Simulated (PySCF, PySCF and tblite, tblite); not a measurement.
# C₅H₉F₃: conformers and averaged spectra, part 2 of 4

PySCF and tblite. Atoms count from 0.

## Step 9: Shieldings, conformer 1: PBE0/pcSseg-1

What the job is given:

```
{"job": {"xc": "PBE0", "basis": "pcSseg-1", "kind": "nmr", "pop": true}, "charge": 0, "multiplicity": 1}
C     -2.452270     0.185490    -0.948897
C     -1.367636    -0.128723     0.068192
C      0.037529     0.091886    -0.473713
C      1.119825    -0.240670     0.540399
C      2.513689     0.013263     0.034062
F      2.777381    -0.694117    -1.071441
F      2.704405     1.303710    -0.269297
F      3.431439    -0.319864     0.947634
H     -2.358710    -0.453420    -1.841621
H     -3.457541     0.028264    -0.530246
H     -2.391081     1.232522    -1.286181
H     -1.510285     0.492971     0.969646
H     -1.466911    -1.174909     0.407603
H      0.189152    -0.521931    -1.377434
H      0.151522     1.141460    -0.793316
H      0.999575     0.356431     1.458013
H      1.072918    -1.300333     0.836376
```

The program printed:

```text
coarse grid: 14272 points
cycle   1  E = -494.7340573216  dE =  9.465e-01  |g| = 8.915e-01  |ddm| = 3.432e+00
cycle   2  E = -494.6196302873  dE =  1.144e-01  |g| = 1.269e+00  |ddm| = 1.080e+00
cycle   3  E = -494.8743700318  dE = -2.547e-01  |g| = 6.355e-02  |ddm| = 6.318e-01
cycle   4  E = -494.8749860186  dE = -6.160e-04  |g| = 3.565e-02  |ddm| = 6.658e-02
cycle   5  E = -494.8752673729  dE = -2.814e-04  |g| = 3.858e-03  |ddm| = 2.792e-02
cycle   6  E = -494.8752703084  dE = -2.935e-06  |g| = 1.308e-03  |ddm| = 4.320e-03
final grid: 139200 points
cycle   7  E = -494.9418185580  dE = -5.379e-05  |g| = 9.320e-03  |ddm| = 2.727e-02
cycle   8  E = -494.9418086328  dE =  9.925e-06  |g| = 1.184e-02  |ddm| = 1.564e-02
cycle   9  E = -494.9418389301  dE = -3.030e-05  |g| = 7.232e-04  |ddm| = 8.384e-03
cycle  10  E = -494.9418390067  dE = -7.663e-08  |g| = 2.515e-04  |ddm| = 5.781e-04
cycle  11  E = -494.9418390167  dE = -9.929e-09  |g| = 5.783e-05  |ddm| = 1.670e-04
cycle  12  E = -494.9418390174  dE = -7.124e-10  |g| = 1.269e-05  |ddm| = 5.238e-05
converged SCF energy = -494.9418390174

GIAO shielding tensors (ppm)
atom      isotropic    diamagn.    paramagn.     s11        s22        s33       span
  0 C      168.026     244.642     -76.616    156.655    161.505    185.917     29.262
  1 C      158.505     247.323     -88.817    147.540    156.180    171.796     24.256
  2 C      157.465     250.857     -93.392    141.554    157.093    173.747     32.193
  3 C      146.585     250.182    -103.598    126.423    143.301    170.030     43.607
  4 C       52.545     245.938    -193.393     48.569     50.911     58.155      9.586
  5 F      264.982     474.253    -209.270    174.932    275.581    344.434    169.501
  6 F      264.820     474.453    -209.632    174.476    273.812    346.173    171.697
  7 F      254.913     469.568    -214.655    167.804    253.754    343.182    175.378
  8 H       30.287      28.602       1.684     26.110     28.542     36.208     10.098
  9 H       30.006      27.003       3.003     25.406     27.160     37.453     12.047
 10 H       30.291      28.700       1.591     26.109     28.592     36.174     10.065
 11 H       30.120      31.638      -1.519     25.074     30.110     35.175     10.101
 12 H       30.122      31.538      -1.417     25.064     30.159     35.142     10.078
 13 H       29.941      32.997      -3.057     24.603     31.497     33.722      9.119
 14 H       29.946      33.103      -3.157     24.631     31.533     33.674      9.043
 15 H       29.556      31.238      -1.682     25.219     30.069     33.382      8.164
 16 H       29.518      31.056      -1.538     25.195     29.939     33.420      8.225
```

Run time: 24 s. Hardware: 1 thread of Arm Neoverse V2, shared host; peak memory 1.1 GiB.

In short: HOMO -9.46 eV, LUMO 1.32 eV; dipole 2.44 D.

The fields below are evaluated on a grid from the run's orbitals.

Frontier orbitals at PBE0/pcSseg-1, with the share of their density that lies nearest to each atom:

| orbital | energy (eV) | lies on |
| --- | --- | --- |
| HOMO | -9.46 | H11, H12 about 18 % each; H13, H14 about 11 % each; C1 11 % |
| LUMO | 1.32 | H11, H12 about 14 % each; 4 H atoms about 8 % each; H8, H9, H10 about 7 % each |

ELF in a plane through or near 7 of the atoms.

Ten even steps from ' ' (0.00) to '@' (1.00):
```
                                                        
                                                        
                                                        
                                                        
                                                        
                          ....      ......              
                        ..----..    ::==--..            
              ::--::    --****--  ..++**++::            
        ::....--  ::==::++::::==::====..--==--::        
      ::**##**++%%++%%**%%::--%%##%%++%%++@@@@%%..      
      ::##%%####::%%%%--@@++++@@==##%%--@@@@@@@@..      
      ::##****##--##--******++**++::##++@@@@@@@@..      
        ++%%%%**  ::++++==....==++++--..**@@@@@@        
        ::++**--  ..==++--    --++==..    ++**::        
          ::--..    ::--..    ..--::        ..          
                                                        
                                                        
                                                        
                                                        
                                                        
```
The map spans 12.4 Å across and 7.7 Å up, centred on the molecule. Atoms in the plane (x, y in Å): C0 (2.6, 0.3), C1 (1.3, -0.5), C2 (0.0, 0.3), C3 (-1.2, -0.5), C4 (-2.5, 0.3), F7 (-3.6, -0.5), H9 (3.5, -0.3).

log10 of the density (e/Å³) in the same plane.

Ten even steps from ' ' (-4.0) to '@' (1.8):
```
                                                        
                                                        
                          ....        ..                
            ..::::::....::::::::....::::::....          
          ::----==----::--------::::------::::..        
        ..--====++====--========----======----::        
        ::--==++++++======++++++====++++++==--::..      
      ..--==++******++++++****++++++******++==--..      
    ..--==++****####**++**####**++**######**++==::..    
    ::==++######@@####**##%%@@##****##@@##**++==::..    
    ::==**%%%%##############################**==--..    
    ::==**%%@@##****##@@##****##@@##**********==::..    
    ::==**####**++++**##**++++**##****++++++++==::..    
    ..--==++++++==++****++====++****++======----..      
      ::--======--==++++======++++++==------::::        
        ::::--::::--====--------====--::::....          
              ....::::--::::::::--::::....              
                  ....................                  
                                ..                      
                                                        
```
The map spans 12.4 Å across and 7.7 Å up, centred on the molecule. Atoms in the plane (x, y in Å): C0 (2.6, 0.3), C1 (1.3, -0.5), C2 (0.0, 0.3), C3 (-1.2, -0.5), C4 (-2.5, 0.3), F7 (-3.6, -0.5), H9 (3.5, -0.3).

On the surface of density 0.002 e/bohr³ the electrostatic potential runs from -0.69 V near F6 to 0.97 V near H15.

## Step 10: Single-point energy, conformer 1: PBE0/def2-TZVP

Changed since step 9:

```diff
@@ -1,2 +1,2 @@
-{"job": {"xc": "PBE0", "basis": "pcSseg-1", "kind": "nmr", "pop": true}, "charge": 0, "multiplicity": 1}
+{"job": {"xc": "PBE0", "basis": "def2-TZVP", "kind": "sp"}, "charge": 0, "multiplicity": 1}
 C     -2.452270     0.185490    -0.948897
```

The program printed:

```text
coarse grid: 14272 points
cycle   1  E = -495.0463576958  dE =  9.468e-01  |g| = 9.198e-01  |ddm| = 3.029e+00
cycle   2  E = -494.9165804354  dE =  1.298e-01  |g| = 1.332e+00  |ddm| = 1.077e+00
cycle   3  E = -495.1906907913  dE = -2.741e-01  |g| = 6.893e-02  |ddm| = 6.253e-01
cycle   4  E = -495.1913925268  dE = -7.017e-04  |g| = 4.015e-02  |ddm| = 8.663e-02
cycle   5  E = -495.1917470624  dE = -3.545e-04  |g| = 4.497e-03  |ddm| = 3.180e-02
cycle   6  E = -495.1917510996  dE = -4.037e-06  |g| = 1.575e-03  |ddm| = 4.546e-03
final grid: 139200 points
cycle   7  E = -495.1904495767  dE = -1.191e-04  |g| = 8.800e-03  |ddm| = 7.054e-02
cycle   8  E = -495.1904414763  dE =  8.100e-06  |g| = 1.075e-02  |ddm| = 1.339e-02
cycle   9  E = -495.1904672822  dE = -2.581e-05  |g| = 7.858e-04  |ddm| = 7.427e-03
cycle  10  E = -495.1904673510  dE = -6.878e-08  |g| = 3.482e-04  |ddm| = 6.925e-04
cycle  11  E = -495.1904673701  dE = -1.910e-08  |g| = 6.739e-05  |ddm| = 2.201e-04
cycle  12  E = -495.1904673710  dE = -8.878e-10  |g| = 2.183e-05  |ddm| = 6.886e-05
converged SCF energy = -495.1904673710
```

Run time: 19 s. Hardware: 1 thread of Arm Neoverse V2, shared host; peak memory 1.1 GiB.

This run: HOMO -9.42 eV, LUMO 1.00 eV; dipole 2.47 D.

## Step 11: Shieldings, conformer 2: PBE0/pcSseg-1

What the job is given:

```
{"job": {"xc": "PBE0", "basis": "pcSseg-1", "kind": "nmr", "pop": false}, "charge": 0, "multiplicity": 1}
C      2.147644    -0.135691    -0.600730
C      1.394350     0.003956     0.713772
C     -0.037783     0.507726     0.571496
C     -0.941374    -0.425160    -0.221661
C     -2.368539     0.047169    -0.276793
F     -2.466701     1.268047    -0.818126
F     -3.127332    -0.773904    -1.010070
F     -2.916614     0.111727     0.943343
H      3.194168    -0.429235    -0.430029
H      1.701156    -0.899420    -1.256592
H      2.155884     0.815084    -1.157939
H      1.388114    -0.965173     1.243511
H      1.938938     0.700443     1.372255
H     -0.475261     0.653475     1.572150
H     -0.037067     1.498897     0.087190
H     -0.602488    -0.531878    -1.262958
H     -0.954093    -1.434033     0.220571
```

The program printed:

```text
coarse grid: 14272 points
cycle   1  E = -494.7345175140  dE =  9.458e-01  |g| = 8.916e-01  |ddm| = 3.427e+00
cycle   2  E = -494.6201740736  dE =  1.143e-01  |g| = 1.268e+00  |ddm| = 1.074e+00
cycle   3  E = -494.8748022856  dE = -2.546e-01  |g| = 6.105e-02  |ddm| = 6.277e-01
cycle   4  E = -494.8753465890  dE = -5.443e-04  |g| = 3.554e-02  |ddm| = 6.419e-02
cycle   5  E = -494.8756228186  dE = -2.762e-04  |g| = 5.016e-03  |ddm| = 2.851e-02
cycle   6  E = -494.8756283149  dE = -5.496e-06  |g| = 1.043e-03  |ddm| = 5.568e-03
final grid: 139200 points
cycle   7  E = -494.9408116229  dE = -5.003e-05  |g| = 9.085e-03  |ddm| = 2.944e-02
cycle   8  E = -494.9408016974  dE =  9.926e-06  |g| = 1.156e-02  |ddm| = 1.556e-02
cycle   9  E = -494.9408315612  dE = -2.986e-05  |g| = 7.451e-04  |ddm| = 8.339e-03
cycle  10  E = -494.9408316396  dE = -7.844e-08  |g| = 2.342e-04  |ddm| = 5.986e-04
cycle  11  E = -494.9408316473  dE = -7.663e-09  |g| = 6.840e-05  |ddm| = 1.566e-04
cycle  12  E = -494.9408316483  dE = -9.846e-10  |g| = 1.188e-05  |ddm| = 5.856e-05
converged SCF energy = -494.9408316483

GIAO shielding tensors (ppm)
atom      isotropic    diamagn.    paramagn.     s11        s22        s33       span
  0 C      170.643     247.210     -76.566    156.861    170.191    184.877     28.015
  1 C      160.754     245.952     -85.198    153.930    158.482    169.849     15.919
  2 C      159.499     249.416     -89.917    150.350    156.394    171.752     21.401
  3 C      149.514     251.425    -101.912    130.125    148.446    169.970     39.846
  4 C       51.970     245.614    -193.643     47.051     50.491     58.368     11.317
  5 F      265.235     474.505    -209.270    175.738    275.430    344.537    168.799
  6 F      254.587     470.379    -215.792    167.287    253.743    342.733    175.446
  7 F      264.978     473.229    -208.251    174.283    274.104    346.548    172.265
  8 H       30.110      27.650       2.460     25.564     27.208     37.558     11.994
  9 H       30.293      30.404      -0.111     25.430     30.171     35.277      9.847
 10 H       30.605      29.648       0.958     26.606     28.531     36.679     10.073
 11 H       30.122      30.708      -0.586     25.447     29.095     35.823     10.376
 12 H       29.653      29.773      -0.120     24.130     28.420     36.410     12.281
 13 H       29.609      31.721      -2.111     23.745     30.323     34.760     11.015
 14 H       29.957      32.245      -2.288     24.952     30.557     34.363      9.411
 15 H       29.291      32.032      -2.742     24.127     31.023     32.722      8.595
 16 H       29.850      31.340      -1.491     25.440     30.171     33.938      8.499
```

Run time: 18 s. Hardware: 1 thread of Arm Neoverse V2, shared host; peak memory 1 GiB.

Key values: HOMO -9.52 eV, LUMO 1.31 eV; dipole 2.47 D.

## Step 12: Single-point energy, conformer 2: PBE0/def2-TZVP

Changed since step 11:

```diff
@@ -1,2 +1,2 @@
-{"job": {"xc": "PBE0", "basis": "pcSseg-1", "kind": "nmr", "pop": false}, "charge": 0, "multiplicity": 1}
+{"job": {"xc": "PBE0", "basis": "def2-TZVP", "kind": "sp"}, "charge": 0, "multiplicity": 1}
 C      2.147644    -0.135691    -0.600730
```

The program printed:

```text
coarse grid: 14272 points
cycle   1  E = -495.0469257895  dE =  9.461e-01  |g| = 9.201e-01  |ddm| = 3.021e+00
cycle   2  E = -494.9172074379  dE =  1.297e-01  |g| = 1.331e+00  |ddm| = 1.049e+00
cycle   3  E = -495.1912607985  dE = -2.741e-01  |g| = 6.610e-02  |ddm| = 6.094e-01
cycle   4  E = -495.1918819170  dE = -6.211e-04  |g| = 3.965e-02  |ddm| = 8.257e-02
cycle   5  E = -495.1922232522  dE = -3.413e-04  |g| = 5.992e-03  |ddm| = 3.210e-02
cycle   6  E = -495.1922313980  dE = -8.146e-06  |g| = 1.301e-03  |ddm| = 5.863e-03
final grid: 139200 points
cycle   7  E = -495.1892532884  dE = -1.155e-04  |g| = 8.630e-03  |ddm| = 7.653e-02
cycle   8  E = -495.1892451869  dE =  8.101e-06  |g| = 1.049e-02  |ddm| = 1.429e-02
cycle   9  E = -495.1892709870  dE = -2.580e-05  |g| = 8.023e-04  |ddm| = 7.682e-03
cycle  10  E = -495.1892710663  dE = -7.936e-08  |g| = 3.291e-04  |ddm| = 7.687e-04
cycle  11  E = -495.1892710813  dE = -1.492e-08  |g| = 7.778e-05  |ddm| = 2.287e-04
cycle  12  E = -495.1892710824  dE = -1.152e-09  |g| = 2.115e-05  |ddm| = 6.441e-05
cycle  13  E = -495.1892710825  dE = -8.424e-11  |g| = 2.843e-06  |ddm| = 2.107e-05
converged SCF energy = -495.1892710825
```

Run time: 21 s. Hardware: 1 thread of Arm Neoverse V2, shared host; peak memory 1.1 GiB.

This run: HOMO -9.47 eV, LUMO 1.03 eV; dipole 2.50 D.

## Step 13: Shieldings, conformer 3: PBE0/pcSseg-1

What the job is given:

```
{"job": {"xc": "PBE0", "basis": "pcSseg-1", "kind": "nmr", "pop": false}, "charge": 0, "multiplicity": 1}
C     -1.949684     0.105935     0.481358
C     -0.937431     0.932724    -0.296166
C      0.076893     0.109823    -1.088269
C      0.926856    -0.875977    -0.292857
C      1.830139    -0.249970     0.736950
F      2.553397     0.753041     0.223348
F      1.149203     0.251506     1.778476
F      2.689727    -1.147418     1.231692
H     -2.479629    -0.604601    -0.174347
H     -1.470920    -0.470984     1.287140
H     -2.707717     0.748931     0.953236
H     -1.467296     1.584167    -1.010889
H     -0.410452     1.612275     0.392890
H     -0.455729    -0.470803    -1.860182
H      0.751772     0.790526    -1.631724
H      0.310198    -1.620128     0.233969
H      1.583674    -1.437019    -0.974534
```

The program printed:

```text
coarse grid: 14272 points
cycle   1  E = -494.7314464835  dE =  9.395e-01  |g| = 8.880e-01  |ddm| = 3.407e+00
cycle   2  E = -494.6222794678  dE =  1.092e-01  |g| = 1.255e+00  |ddm| = 1.070e+00
cycle   3  E = -494.8708515254  dE = -2.486e-01  |g| = 6.449e-02  |ddm| = 6.182e-01
cycle   4  E = -494.8714690422  dE = -6.175e-04  |g| = 3.683e-02  |ddm| = 6.872e-02
cycle   5  E = -494.8717647946  dE = -2.958e-04  |g| = 4.754e-03  |ddm| = 2.932e-02
cycle   6  E = -494.8717695738  dE = -4.779e-06  |g| = 1.056e-03  |ddm| = 5.318e-03
final grid: 139200 points
cycle   7  E = -494.9396862915  dE = -5.740e-05  |g| = 9.633e-03  |ddm| = 2.746e-02
cycle   8  E = -494.9396740379  dE =  1.225e-05  |g| = 1.259e-02  |ddm| = 1.609e-02
cycle   9  E = -494.9397078228  dE = -3.378e-05  |g| = 7.572e-04  |ddm| = 8.688e-03
cycle  10  E = -494.9397079080  dE = -8.520e-08  |g| = 2.958e-04  |ddm| = 6.189e-04
cycle  11  E = -494.9397079222  dE = -1.421e-08  |g| = 5.497e-05  |ddm| = 1.929e-04
cycle  12  E = -494.9397079228  dE = -6.027e-10  |g| = 1.234e-05  |ddm| = 5.226e-05
converged SCF energy = -494.9397079228

GIAO shielding tensors (ppm)
atom      isotropic    diamagn.    paramagn.     s11        s22        s33       span
  0 C      171.601     247.536     -75.935    158.172    171.228    185.403     27.231
  1 C      163.389     246.974     -83.584    155.799    163.707    170.660     14.861
  2 C      159.150     247.572     -88.422    151.000    156.297    170.152     19.152
  3 C      153.239     251.041     -97.803    134.916    148.771    176.029     41.113
  4 C       52.046     243.202    -191.156     47.726     50.063     58.349     10.622
  5 F      265.230     474.215    -208.986    170.932    281.681    343.077    172.145
  6 F      255.862     476.920    -221.057    165.519    260.042    342.027    176.508
  7 F      249.101     470.142    -221.040    162.800    243.477    341.026    178.226
  8 H       30.748      29.646       1.103     26.767     28.183     37.296     10.529
  9 H       30.044      30.877      -0.833     25.020     30.621     34.492      9.472
 10 H       30.117      28.274       1.843     25.717     27.068     37.565     11.849
 11 H       29.941      29.951      -0.010     24.384     28.458     36.981     12.597
 12 H       29.660      31.419      -1.758     25.705     29.268     34.008      8.303
 13 H       30.093      30.971      -0.878     25.001     28.651     36.627     11.626
 14 H       29.399      30.842      -1.443     24.658     28.400     35.137     10.479
 15 H       29.226      31.367      -2.141     25.703     29.134     32.841      7.138
 16 H       29.498      29.359       0.139     24.471     28.860     35.161     10.690
```

Run time: 18 s. Hardware: 1 thread of Arm Neoverse V2, shared host; peak memory 1 GiB.

This run: HOMO -9.34 eV, LUMO 1.26 eV; dipole 2.25 D.

## Step 14: Single-point energy, conformer 3: PBE0/def2-TZVP

Changed since step 13:

```diff
@@ -1,2 +1,2 @@
-{"job": {"xc": "PBE0", "basis": "pcSseg-1", "kind": "nmr", "pop": false}, "charge": 0, "multiplicity": 1}
+{"job": {"xc": "PBE0", "basis": "def2-TZVP", "kind": "sp"}, "charge": 0, "multiplicity": 1}
 C     -1.949684     0.105935     0.481358
```

The program printed:

```text
coarse grid: 14272 points
cycle   1  E = -495.0420960813  dE =  9.405e-01  |g| = 9.176e-01  |ddm| = 3.004e+00
cycle   2  E = -494.9177804181  dE =  1.243e-01  |g| = 1.319e+00  |ddm| = 1.064e+00
cycle   3  E = -495.1858563705  dE = -2.681e-01  |g| = 6.904e-02  |ddm| = 6.170e-01
cycle   4  E = -495.1865262085  dE = -6.698e-04  |g| = 4.165e-02  |ddm| = 7.966e-02
cycle   5  E = -495.1869025782  dE = -3.764e-04  |g| = 5.601e-03  |ddm| = 3.420e-02
cycle   6  E = -495.1869094723  dE = -6.894e-06  |g| = 1.254e-03  |ddm| = 6.421e-03
final grid: 139200 points
cycle   7  E = -495.1874749173  dE = -1.194e-04  |g| = 9.098e-03  |ddm| = 9.243e-02
cycle   8  E = -495.1874650031  dE =  9.914e-06  |g| = 1.141e-02  |ddm| = 1.618e-02
cycle   9  E = -495.1874938904  dE = -2.889e-05  |g| = 8.855e-04  |ddm| = 8.342e-03
cycle  10  E = -495.1874939881  dE = -9.772e-08  |g| = 3.736e-04  |ddm| = 9.831e-04
cycle  11  E = -495.1874940100  dE = -2.184e-08  |g| = 8.191e-05  |ddm| = 2.755e-04
cycle  12  E = -495.1874940112  dE = -1.275e-09  |g| = 1.756e-05  |ddm| = 7.497e-05
cycle  13  E = -495.1874940113  dE = -5.139e-11  |g| = 5.109e-06  |ddm| = 1.718e-05
converged SCF energy = -495.1874940113
```

It took 21 s on 1 thread of Arm Neoverse V2, shared host; peak memory 1.1 GiB.

Key values: HOMO -9.30 eV, LUMO 1.01 eV; dipole 2.28 D.

[end of part 2 of 4]
